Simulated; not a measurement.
# Monolayer of MgCl2, 3 atoms, biaxial strain +4.0 %

Aim: the perfect cell at several levels of theory (PBEsol, HSE06 and r²SCAN), as the reference that defects and stacks are counted from.

All numbers are computed with an electronic-structure code (PAW, plane waves).

## (1) The system as built

3 atoms (1 Mg, 2 Cl); a = 3.762 Å, b = 3.762 Å, c = 18.000 Å, α = 90.00°, β = 90.00°, γ = 120.00°.

Steps to follow: (2) PBEsol relaxation at a 9×9×1 mesh, on 7 threads of Arm Neoverse-V2; (3) HSE06 single point at a 6×6×1 mesh, on 7 threads of Arm Neoverse-V2; (4) r²SCAN single point at a 6×6×1 mesh, on 7 threads of Arm Neoverse-V2.

Coordinates:

```
CELL_PARAMETERS angstrom
3.76181 0.00000 0.00000
-1.88091 3.25783 0.00000
0.00000 0.00000 18.00000
ATOMIC_POSITIONS crystal
Mg 0.00000 0.00000 0.50000
Cl 0.33333 0.66667 0.57620
Cl 0.66667 0.33333 0.42380
```

## (2) Relaxation of the positions (PBEsol)

The input, in.yaml:

```yaml
crystal:
  lattice:
    - [3.761813, 0.000000, 0.000000]
    - [-1.880907, 3.257826, 0.000000]
    - [0.000000, 0.000000, 18.000000]
  atoms:
    - { symbol: Mg, position: [0.000000, 0.000000, 0.500000] }
    - { symbol: Cl, position: [0.333333, 0.666667, 0.576195] }
    - { symbol: Cl, position: [0.666667, 0.333333, 0.423805] }
kpoints:
  mp_grid: { grid: [9, 9, 1] }
hamiltonian:
  xc: pbesol
scf:
  occupations: { method: fermi_dirac, width: 0.01 }
relax:
  f_tol: 0.03
  max_steps: 80
  escape_saddle: false
  adjacent_minimum: "off"
output:
  forces: true
  eigenvalues: true
  populations: true
```

Run with:

```sh
> dft run in.yaml --threads 7 --pin off --max-ram 13300MiB --runs-dir r --events-out ev --progress --plain
```

The runs that follow: HSE06 single point; Single point with r²SCAN.

Before running it: what results should come out? Wanted: for each run, top filled to lowest empty; top filled below vacuum; energy.

As calculated:

| level | time | k points | top filled to lowest empty (eV) | top filled below vacuum (eV) | energy (eV/atom) |
| --- | --- | --- | --- | --- | --- |
| PBEsol, relaxation | 1.7 s (7 CPU threads) | 9×9×1 | 5.67 | 8.22 | -1346.4110 |
| HSE06 | 15 s (7 CPU threads) | 6×6×1 | 7.16 | 9.21 | -1363.4037 |
| r²SCAN | 1.5 s (7 CPU threads) | 6×6×1 | 6.68 | 8.63 | -1366.6217 |

| quantity | value |
| --- | --- |
| relaxation | 3 recorded steps, 0.02 eV gained |
| largest shift | 0.06 Å (Cl3 and others alike) |

Relaxation gains 0.02 eV, with shifts up to 0.06 Å (Cl3 and others alike). At the same k points, r²SCAN gives a spacing 0.48 eV smaller than the 7.16 eV of HSE06. The relaxation ran on other k points, so part of any difference from the later rows can come from the mesh.
